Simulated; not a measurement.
# TePd: one candidate of a structure search, part 2 of 3

Aim: relax a trial structure of TePd and see where it ends.

DFT PBE, scalar-relativistic, plane waves, PAW.

## (4) Spin check on a coarse mesh

Input file input.yaml:

```yaml
crystal:
  lattice:
    - [3.5382655105, 0.0, 0.0]
    - [0.0, 3.5382655105, 0.0]
    - [0.0, 0.0, 4.7302916418]
  atoms:
    - { symbol: Te, position: [0.5, 0.5, 0.1681488761] }
    - { symbol: Pd, position: [0.0, 0.0, 0.3709143139], spin: 1.0 }
basis:
  ecutwfc: 420
kpoints:
  mp_grid: { grid: [6, 6, 4] }
hamiltonian:
  xc: pbe
scf:
  occupations: { method: gaussian, width: 0.1 }
  lower_state_search: "off"
output:
  forces: true
  stress: true
  eigenvalues: true
  populations: true
magnetization:
  spin_polarized: true
```

Command:

```console
$ dft run input.yaml --threads 1 --pin off --max-ram 2560MiB --backend cpu --events-out ev --progress --plain --runs-dir out
```

Standard output, cut to the lines that bear on the results:

```text
[...]
SCF converged after 15 iterations
Magnetization: 0.0000 μB (17.0000 up, 17.0000 down)
Absolute magnetization: 0.0000 μB (∫|ρ↑−ρ↓|, with the PAW one-centre terms)
Spin contamination: 0.0000 ħ² per cell (⟨S²⟩ above its minimum at these occupations)
Per-site moments (μB) at R_I (Å): [(2.791628404113724e-7, 1.105285286018575), (-3.178378969591103e-8, 1.105285286018575)]
Free energy (F): -13952.954781 eV
[...]
--- Stress (GPa, compression-positive) ---
       -0.103752       0.000000       0.000000
        0.000000      -0.103752       0.000000
       -0.000000       0.000000      -0.169825
  P = ⅓ Tr σ = -0.1258 GPa (-1.258 kbar)
--- Band table (eV; the first three rows and the last of 60) ---
[... band rows left out ...]
[...]
--- Löwdin populations: 2 sites ---
  site symbol       q [e]    m [muB]
     0     Te     16.4017     0.0000
     1     Pd     17.3560    -0.0000
  spilling = 0.007126 (of n_electrons = 34.000000)
```

Wall time 14 s (1 thread of Arm Neoverse V1, shared host); peak memory 0.35 GiB.

Per atom:

| atom | Löwdin electrons |
| --- | --- |
| Te1 | 16.40 |
| Pd2 | 17.36 |

The Löwdin counts miss 0.24 of the 34 electrons, which the atomic orbitals do not span, so they are no charges.

The same cell is solved with trial moments on Pd. The largest site moment that stays is 0.00 μB and the cell's total 0.00 μB. The workflow keeps spin only above 0.25 μB on a site, so the next run goes without spin.

## (5) Relaxation on the finer mesh

The end of the coarse run is made exact in the group found at a tolerance of 0.06 Å and reduced to its primitive cell.

Input file input.yaml:

```yaml
crystal:
  lattice:
    - [3.5382655105, 0.0, 0.0]
    - [0.0, 3.5382655105, 0.0]
    - [0.0, 0.0, 4.7302916418]
  atoms:
    - { symbol: Te, position: [0.5, 0.5, 0.1681488761] }
    - { symbol: Pd, position: [0.0, 0.0, 0.3709143139] }
basis:
  ecutwfc: 420
kpoints:
  mp_grid: { grid: [16, 16, 12] }
hamiltonian:
  xc: pbe
scf:
  occupations: { method: gaussian, width: 0.1 }
output:
  forces: true
  stress: true
  eigenvalues: true
  write_density: true
  write_potential: true
  elf: true
  volumetric_format: npy
relax:
  adjacent_minimum: "off"
  f_tol: 0.01
  max_steps: 80
  cell: { stress_tol: 0.05 }
```

Command:

```console
$ dft run input.yaml --threads 1 --pin off --max-ram 2560MiB --backend cpu --events-out ev --progress --plain --runs-dir out
```

Standard output:

```text
Warning: RAYON_NUM_THREADS=1 ignored (pool sized by the plan → 1); use --threads N
[... 9 set-up lines as earlier in the session ...]
Crystal: 2 atoms, lattice volume = 59.220 Å³
Basis set: ecut = 420 eV, 1171 PW (Γ), exchange–correlation on 48×48×64 points (8 copies of the dense FFT grid, shifted against one another)
Bands: 21, of which v1, the nominal top of the filled ones, is band 17 counted from 1 (16 counted from 0)
[... 1 set-up line as earlier in the session ...]
Space group: P4mm (ITA 99), of the structure as read, at distance tolerance 3.9e-5 Å
k-points: 315 of 3072 (time reversal used)
[... 8 set-up lines as earlier in the session ...]
SCF iter   1: F=—  HF=-13952.962507 eV  |F-HF|=—  |Δ(HF+E_count)|=         —  Δρ=4.45e-3  dr2=1.45e-2  ethr=1.77e-3  ⟨swp⟩=5.7  Hψ=32152  notcnv=0
preconditioner: auto → none  [metal: Δε(μ)=0.049 eV  Ē_g=8.323 eV  σ=0.100 eV  W_gap=0.27  n_scr=14 (ndim 8)  ℏωp=19.3 eV  f_vac=0.191  D(μ)=0.37/eV (n_scr^D=0)  sad-step TF]
SCF iter   2: F=—  HF=-13952.961202 eV  |F-HF|=—  |Δ(HF+E_count)|=   1.30e-3  Δρ=1.87e-3  dr2=1.58e-3  ethr=4.25e-5  ⟨swp⟩=1.9  Hψ=10565  notcnv=0
SCF iter   3: F=—  HF=-13952.961276 eV  |F-HF|=—  |Δ(HF+E_count)|=   7.37e-5  Δρ=7.87e-4  dr2=2.29e-4  ethr=4.63e-6  ⟨swp⟩=2.0  Hψ=9026  notcnv=0
SCF iter   4: F=—  HF=-13952.961340 eV  |F-HF|=—  |Δ(HF+E_count)|=   6.47e-5  Δρ=3.35e-4  dr2=3.21e-5  ethr=6.72e-7  ⟨swp⟩=2.0  Hψ=8808  notcnv=0
SCF iter   5: F=—  HF=-13952.961349 eV  |F-HF|=—  |Δ(HF+E_count)|=   8.51e-6  Δρ=4.97e-5  dr2=7.77e-7  ethr=9.45e-8  ⟨swp⟩=2.0  Hψ=9126  notcnv=0
SCF iter   6: F=—  HF=-13952.961350 eV  |F-HF|=—  |Δ(HF+E_count)|=   1.21e-6  Δρ=1.14e-5  dr2=1.01e-7  ethr=2.94e-10  ⟨swp⟩=11.7  Hψ=50502  notcnv=0
SCF iter   7: F=-13952.961350 eV  HF=-13952.961350 eV  |F-HF|=7.00e-9  |Δ(HF+E_count)|=   1.70e-8  Δρ=4.04e-6  dr2=1.17e-8  ethr=2.94e-10  ⟨swp⟩=9.4  Hψ=40994  notcnv=0
SCF 1 converged in 7 iterations: F = -13952.961350 eV  dr2 = 1.17e-8
relax step   1: F+E_penalty+E_count = -13952.96135015 eV  Δ(F+E_penalty+E_count) = +0.000e0 eV  max|allowed force component| = 1.078e-2 eV/Å  Δτ_max = 0.0000 Å  P = -0.227 GPa  Ω = 59.220 Å³  (7 SCF iters, dr2 threshold 1.00e-7 eV, accepted)
Crystal: 2 atoms, lattice volume = 58.429 Å³
Basis set: ecut = 420 eV, 1155 PW (Γ), exchange–correlation on 48×48×64 points (8 copies of the dense FFT grid, shifted against one another)
[... 2 set-up lines as earlier in the session ...]
iter 1 solved again at ethr=6.06e-6 eV; its pass at ethr=3.10e-3 eV (dr2=2.06e-3 eV) is discarded
SCF iter   1: F=—  HF=-13952.962962 eV  |F-HF|=—  |Δ(HF+E_count)|=         —  Δρ=1.56e-3  dr2=1.96e-3  ethr=6.06e-6  ⟨swp⟩=1.6  Hψ=37138  notcnv=0
preconditioner: auto → none  [metal: Δε(μ)=0.048 eV  Ē_g=8.323 eV  σ=0.100 eV  W_gap=0.26  n_scr=14 (ndim 8)  ℏωp=19.4 eV  f_vac=0.181  D(μ)=0.37/eV (n_scr^D=0)]
SCF iter   2: F=—  HF=-13952.962833 eV  |F-HF|=—  |Δ(HF+E_count)|=   1.29e-4  Δρ=1.58e-3  dr2=2.08e-3  ethr=5.76e-6  ⟨swp⟩=2.0  Hψ=8979  notcnv=0
SCF iter   3: F=—  HF=-13952.962466 eV  |F-HF|=—  |Δ(HF+E_count)|=   3.67e-4  Δρ=4.98e-4  dr2=1.39e-4  ethr=5.76e-6  ⟨swp⟩=2.0  Hψ=8436  notcnv=0
SCF iter   4: F=—  HF=-13952.962419 eV  |F-HF|=—  |Δ(HF+E_count)|=   4.71e-5  Δρ=2.29e-4  dr2=9.64e-6  ethr=4.10e-7  ⟨swp⟩=2.0  Hψ=8106  notcnv=0
SCF iter   5: F=—  HF=-13952.962420 eV  |F-HF|=—  |Δ(HF+E_count)|=   7.32e-7  Δρ=4.49e-5  dr2=3.77e-7  ethr=2.84e-8  ⟨swp⟩=2.3  Hψ=9705  notcnv=0
SCF iter   6: F=-13952.962420 eV  HF=-13952.962420 eV  |F-HF|=3.51e-9  |Δ(HF+E_count)|=   1.23e-7  Δρ=7.86e-6  dr2=1.56e-8  ethr=4.89e-10  ⟨swp⟩=10.0  Hψ=47988  notcnv=0
SCF 2 converged in 6 iterations: F = -13952.962420 eV  dr2 = 1.56e-8
relax step   2: F+E_penalty+E_count = -13952.96242010 eV  Δ(F+E_penalty+E_count) = -1.070e-3 eV  max|allowed force component| = 1.739e-3 eV/Å  Δτ_max = 0.0114 Å  P = -0.005 GPa  Ω = 58.429 Å³  energy of the carried Pulay correction = +1.698e-4 eV  (6 SCF iters, dr2 threshold 1.66e-7 eV, accepted)
Crystal: 2 atoms, lattice volume = 57.254 Å³
iter 1 solved again at ethr=1.20e-5 eV; its pass at ethr=3.10e-3 eV (dr2=4.09e-3 eV) is discarded
SCF iter   1: F=—  HF=-13952.965231 eV  |F-HF|=—  |Δ(HF+E_count)|=         —  Δρ=2.15e-3  dr2=4.10e-3  ethr=1.20e-5  ⟨swp⟩=1.7  Hψ=41546  notcnv=0
preconditioner: auto → none  [metal: Δε(μ)=0.054 eV  Ē_g=8.343 eV  σ=0.100 eV  W_gap=0.30  n_scr=14 (ndim 8)  ℏωp=19.6 eV  f_vac=0.157  D(μ)=0.39/eV (n_scr^D=0)]
SCF iter   2: F=—  HF=-13952.965524 eV  |F-HF|=—  |Δ(HF+E_count)|=   2.93e-4  Δρ=2.78e-3  dr2=6.37e-3  ethr=1.20e-5  ⟨swp⟩=2.0  Hψ=8999  notcnv=0
SCF iter   3: F=—  HF=-13952.964340 eV  |F-HF|=—  |Δ(HF+E_count)|=   1.18e-3  Δρ=5.78e-4  dr2=8.11e-5  ethr=1.20e-5  ⟨swp⟩=2.0  Hψ=8334  notcnv=0
SCF iter   4: F=—  HF=-13952.964318 eV  |F-HF|=—  |Δ(HF+E_count)|=   2.22e-5  Δρ=2.43e-4  dr2=1.08e-5  ethr=2.38e-7  ⟨swp⟩=2.2  Hψ=9447  notcnv=0
SCF iter   5: F=—  HF=-13952.964321 eV  |F-HF|=—  |Δ(HF+E_count)|=   3.16e-6  Δρ=3.94e-5  dr2=3.69e-7  ethr=3.17e-8  ⟨swp⟩=2.4  Hψ=9866  notcnv=0
SCF iter   6: F=-13952.964321 eV  HF=-13952.964321 eV  |F-HF|=1.07e-8  |Δ(HF+E_count)|=   1.86e-7  Δρ=7.82e-6  dr2=1.59e-8  ethr=5.88e-10  ⟨swp⟩=10.1  Hψ=47202  notcnv=0
SCF 3 converged in 6 iterations: F = -13952.964321 eV  dr2 = 1.59e-8
relax step   3: F+E_penalty+E_count = -13952.96432118 eV  Δ(F+E_penalty+E_count) = -1.901e-3 eV  max|allowed force component| = 1.548e-3 eV/Å  Δτ_max = 0.0134 Å  P = +0.096 GPa  Ω = 57.254 Å³  energy of the carried Pulay correction = +4.264e-4 eV  (6 SCF iters, dr2 threshold 2.00e-7 eV, accepted)
[... 13 lines left out ...]
relax step   4: F+E_penalty+E_count = -13952.96871799 eV  Δ(F+E_penalty+E_count) = -4.397e-3 eV  max|allowed force component| = 2.640e-2 eV/Å  Δτ_max = 0.0316 Å  P = +0.219 GPa  Ω = 54.392 Å³  energy of the carried Pulay correction = +1.073e-3 eV  (8 SCF iters, dr2 threshold 2.00e-7 eV, accepted)
[... 10 lines left out ...]
relax step   5: F+E_penalty+E_count = -13952.96909043 eV  Δ(F+E_penalty+E_count) = -3.724e-4 eV  max|allowed force component| = 3.597e-2 eV/Å  Δτ_max = 0.0131 Å  P = -0.187 GPa  Ω = 53.998 Å³  energy of the carried Pulay correction = +1.165e-3 eV  (6 SCF iters, dr2 threshold 2.00e-7 eV, accepted)
[... 12 lines left out ...]
relax step   6: F+E_penalty+E_count = -13952.96953223 eV  Δ(F+E_penalty+E_count) = -4.418e-4 eV  max|allowed force component| = 2.727e-2 eV/Å  Δτ_max = 0.0175 Å  P = +0.167 GPa  Ω = 52.307 Å³  energy of the carried Pulay correction = +1.566e-3 eV  (7 SCF iters, dr2 threshold 1.32e-7 eV, accepted)
[... 11 lines left out ...]
relax step   7: F+E_penalty+E_count = -13952.96967671 eV  Δ(F+E_penalty+E_count) = -1.445e-4 eV  max|allowed force component| = 4.546e-4 eV/Å  Δτ_max = 0.0051 Å  P = -0.016 GPa  Ω = 52.854 Å³  energy of the carried Pulay correction = +1.435e-3 eV  (6 SCF iters, dr2 threshold 1.12e-7 eV, accepted)
[... 13 lines left out ...]
relax step   8: F+E_penalty+E_count = -13952.96965070 eV  Δ(F+E_penalty+E_count) = +2.601e-5 eV  max|allowed force component| = 1.008e-3 eV/Å  Δτ_max = 0.0039 Å  P = -0.002 GPa  Ω = 53.112 Å³  energy of the carried Pulay correction = +1.374e-3 eV  (9 SCF iters, accepted)
Basis set: ecut = 420 eV, 1019 PW (Γ), exchange–correlation on 48×48×60 points (8 copies of the dense FFT grid, shifted against one another)
[... 1 set-up line as earlier in the session ...]
iter 1 solved again at ethr=1.38e-7 eV; its pass at ethr=3.10e-3 eV (dr2=4.71e-5 eV) is discarded
SCF iter   1: F=—  HF=-13952.968348 eV  |F-HF|=—  |Δ(HF+E_count)|=         —  Δρ=1.94e-4  dr2=3.10e-6  ethr=1.38e-7  ⟨swp⟩=3.8  Hψ=48619  notcnv=0
preconditioner: auto → Kerker (q_TF=auto, 2.533 Å⁻¹)  [metal: Δε(μ)=0.019 eV  Ē_g=8.415 eV  σ=0.100 eV  W_gap=0.10  n_scr=18 (ndim 8)  ℏωp=20.4 eV  f_vac=0.041  D(μ)=0.58/eV (n_scr^D=0)]
SCF iter   2: F=—  HF=-13952.968326 eV  |F-HF|=—  |Δ(HF+E_count)|=   2.25e-5  Δρ=1.00e-4  dr2=1.14e-6  ethr=9.12e-9  ⟨swp⟩=2.0  Hψ=11622  notcnv=0
SCF iter   3: F=—  HF=-13952.968327 eV  |F-HF|=—  |Δ(HF+E_count)|=   1.68e-6  Δρ=2.81e-5  dr2=2.10e-7  ethr=3.34e-9  ⟨swp⟩=2.1  Hψ=8738  notcnv=0
SCF iter   4: F=—  HF=-13952.968327 eV  |F-HF|=—  |Δ(HF+E_count)|=   6.10e-8  Δρ=6.11e-6  dr2=7.22e-9  ethr=6.17e-10  ⟨swp⟩=2.0  Hψ=11624  notcnv=0
SCF iter   5: F=—  HF=-13952.968327 eV  |F-HF|=—  |Δ(HF+E_count)|=   7.95e-9  Δρ=1.00e-6  dr2=1.06e-9  ethr=2.12e-11  ⟨swp⟩=2.0  Hψ=8863  notcnv=0
SCF iter   6: F=—  HF=-13952.968327 eV  |F-HF|=—  |Δ(HF+E_count)|=  1.87e-10  Δρ=3.11e-7  dr2=8.68e-11  ethr=3.10e-12  ⟨swp⟩=2.0  Hψ=8968  notcnv=0
SCF iter   7: F=-13952.968327 eV  HF=-13952.968327 eV  |F-HF|=0.00e0  |Δ(HF+E_count)|=    0.00e0  Δρ=8.55e-8  dr2=7.40e-12  ethr=1.00e-12  ⟨swp⟩=6.8  Hψ=30834  notcnv=0
SCF 9 converged in 7 iterations: F = -13952.968327 eV  dr2 = 7.40e-12
relax step   9: F+E_penalty+E_count = -13952.96832735 eV  Δ(F+E_penalty+E_count) = +1.323e-3 eV  max|allowed force component| = 1.307e-3 eV/Å  Δτ_max = 0.0000 Å  P = +0.005 GPa  Ω = 53.112 Å³  stress off target by 1.10e-2 GPa  SCF on the basis re-selected at this cell (its energy is not comparable with the rows above)  (7 SCF iters)
basis re-selected at this cell: Δ(F+E_penalty+E_count) = +1.323e-3 eV, ΔP = +0.007 GPa vs the last step (what re-selecting the basis moved, of the pressure what is left beyond the Pulay correction that the steps carried, after the strain that the cell walked since its last selection, with what the two solves' SCF thresholds leave and, on support functions, any second-order correction that the steps lacked; it is no measure of the basis error at this ecutwfc). The dense FFT grid was sized anew with the basis: this SCF ran on 24×24×30 points, the steps before it on 24×24×32, so part of this shift can come from that change (see relax.cell in the input reference). This SCF's stress stands 1.10e-2 GPa from its target on what of the cell is left free (relax.cell.stress_tol is 5.00e-2 GPa) and its largest allowed force component is 1.31e-3 eV/Å (relax.f_tol is 1.00e-2 eV/Å): within both
SCF converged after 7 iterations
Free energy (F): -13952.968327 eV
Harris-Foulkes:  -13952.968327 eV  (|F-HF|=0.00e0)
Internal energy: -13952.965450 eV  (E = F + TS)
E sigma→0 (E₀):  -13952.966889 eV
Entropy (-TS):   -0.002877 eV (-1.439 meV/atom)
Fermi energy:    10.961856 eV
--- Per-component energies (eV) ---
  E_band       = -537.022801
  E_kinetic    = 695.378993
  E_local      = -4059.262123  (includes V_loc(G=0)·N_el)
  E_nonlocal   = -91.751045
  E_hartree    = 1972.455521
  E_xc         = -292.246197
  E_vxc        = -314.719562  (∫ρ·V_xc dr)
  E_paw        = -8414.026814  (= ΣΔE_a)
  E_vpaw       = -711.580153  (= ΣTr[D̂ρ^β])
  E_aug_tail   = 0.000021  (compensation charges beyond the density's cutoff)
  E_ewald      = -3763.513807
  E_smearing   = -0.002877  (= −TS)
  E_closure    = 0.000000  (closes the sum)
  Σ components = -13952.968327   (vs F -13952.968327, Δ=0.00e0)
--- Forces (eV/Å), atoms counted from 1 ---
  atom   1  Te    -0.00000000     0.00000000     0.00130673
  atom   2  Pd    -0.00000000     0.00000000    -0.00130826
  max |Σ_I F_I| component: 1.53e-6 eV/Å
--- Stress (GPa, compression-positive) ---
        0.011026      -0.000000       0.000000
       -0.000000       0.011026       0.000000
        0.000000       0.000000      -0.005755
  P = ⅓ Tr σ = 0.0054 GPa (0.054 kbar)
--- Band table (eV; the first three rows and the last of 315) ---
  k-point 0: bands = ["-73.4509", "-39.3269", "-39.3269", "-38.9835", "-26.5077", "-26.4953", "-26.3998", "-26.3998", "-26.3760", "-1.9368", "6.7432", "7.1567", "7.9446", "7.9446", "8.1097", "10.4699", "11.3185", "11.3185", "12.3733", "16.0437", "18.1092"]
  k-point 1: bands = ["-73.4509", "-39.3270", "-39.3270", "-38.9835", "-26.5077", "-26.4953", "-26.3998", "-26.3998", "-26.3759", "-1.9200", "6.6818", "7.1594", "7.9338", "7.9338", "8.1100", "10.1854", "11.3501", "11.3501", "12.8149", "16.0974", "18.1032"]
  k-point 2: bands = ["-73.4509", "-39.3269", "-39.3269", "-38.9836", "-26.5077", "-26.4953", "-26.3999", "-26.3999", "-26.3757", "-1.8734", "6.5027", "7.1666", "7.9050", "7.9050", "8.1109", "9.7372", "11.4372", "11.4372", "13.7016", "16.2652", "18.0865"]
  k-point 314: bands = ["-73.4499", "-39.3387", "-39.3387", "-38.9822", "-26.5032", "-26.4766", "-26.4042", "-26.4042", "-26.3641", "0.1938", "5.6795", "5.6795", "7.2022", "8.8562", "8.8874", "9.6999", "9.6999", "11.7108", "12.7366", "15.1000", "15.1000"]
--- Relaxed structure (8 steps of the walk, 8 accepted, 1 SCFs on fresh bases) ---
  F+E_penalty+E_count = -13952.96832735 eV   max|allowed force component| = 1.307e-3 eV/Å   (the final SCF, on the basis selected at the relaxed cell)
  cell:  # Å, volume = 53.1121 Å³
    - [3.5224749690111112, -8.74133955235942e-35, -1.4860277239011015e-33]
    - [-8.74133955235942e-35, 3.5224749690111112, 0.0]
    - [-1.9866639462167233e-33, 0.0, 4.280533135864653]
  atoms:
    - { symbol: Te, position: [0.49999999999999994, 0.49999999999999994, 0.15165769467541246] }
    - { symbol: Pd, position: [7.82452387148704e-35, 0.0, 0.3874054953245875] }
```

Wall time 6.5 min (1 thread of Arm Neoverse V1, shared host); peak memory 0.66 GiB.

The steps of the relaxation:

```csv
step,energy from step 1 (eV/cell),largest force component (eV/Å),pressure (GPa),volume (Å³)
1,0.0000,0.0108,-0.23,59.22
2,-0.0011,0.0017,-0.01,58.43
3,-0.0030,0.0015,0.10,57.25
4,-0.0074,0.0264,0.22,54.39
5,-0.0077,0.0360,-0.19,54.00
6,-0.0082,0.0273,0.17,52.31
7,-0.0083,0.0005,-0.02,52.85
8,-0.0083,0.0010,0.00,53.11
9,-0.0070,0.0013,0.01,53.11
```

Step 1 is the start. Step 9 repeats the geometry before it on a plane-wave basis chosen anew for that cell, so its energy need not be comparable with the rows above.

|  | before | after | change |
| --- | --- | --- | --- |
| a (Å) | 3.538 | 3.522 | -0.4 % |
| b (Å) | 3.538 | 3.522 | -0.4 % |
| c (Å) | 4.730 | 4.281 | -9.5 % |
| volume (Å³/atom) | 29.61 | 26.56 | -10.3 % |
| shortest distance (Å) | 2.679 | 2.687 | +0.3 % |
| space group (0.01 Å) | P4mm | P4mm | same |

The run keeps the 8 symmetry operations of the start, so it could not have lowered the symmetry.

Density in a lattice plane of the grid's cell (edges 3.52 and 4.28 Å, at 0.000 of the third edge), which holds Pd.

Ten even steps from '0' (0.03 e/Å³) to '9' (13.75 e/Å³):
```
00000000000000000000
00000000000000000000
00000000000000000000
00000000000000000000
00000000000000000000
00000000000000000000
00000000000000000000
00000000000000000000
22100000000000000012
65421000000000001245
98642000000000002468
99852100000000012589
99752000000000002579
77531000000000001357
44210000000000000124
11100000000000000011
00000000000000000000
00000000000000000000
00000000000000000000
00000000000000000000
```
Columns run along the first of these edges and rows up along the second, over one cell in 20 and 20 even steps from the bottom left corner. Atoms in the plane (fractional): Pd at (0.00, 0.39).

ELF in the same plane.

Values, 12 rows by 10 columns:
```
0.06 0.07 0.07 0.07 0.07 0.07 0.07 0.07 0.07 0.07
0.04 0.04 0.04 0.04 0.04 0.04 0.04 0.04 0.04 0.04
0.11 0.09 0.07 0.05 0.04 0.03 0.04 0.05 0.07 0.09
0.25 0.21 0.16 0.11 0.07 0.06 0.07 0.11 0.16 0.21
0.48 0.42 0.27 0.17 0.12 0.11 0.12 0.17 0.27 0.42
0.52 0.55 0.45 0.23 0.15 0.14 0.15 0.23 0.45 0.55
0.25 0.47 0.54 0.28 0.17 0.16 0.17 0.28 0.54 0.47
0.33 0.50 0.51 0.26 0.18 0.19 0.18 0.26 0.51 0.50
0.53 0.52 0.37 0.21 0.20 0.20 0.20 0.21 0.37 0.52
0.40 0.34 0.24 0.20 0.19 0.19 0.19 0.20 0.24 0.34
0.24 0.22 0.20 0.17 0.16 0.15 0.16 0.17 0.20 0.22
0.16 0.15 0.13 0.12 0.11 0.10 0.11 0.12 0.13 0.15
```
Columns run along the first of these edges and rows up along the second, over one cell in 10 and 12 even steps from the bottom left corner. Atoms in the plane (fractional): Pd at (0.00, 0.39).

Both are smooth fields of the valence electrons: close to the nuclei they are not physical.

Maxima of ELF outside the ion cores: 0.79 beside Te, off the lines to its neighbours, 1.3 Å from Te.

(Continued in part 3 of 3.)
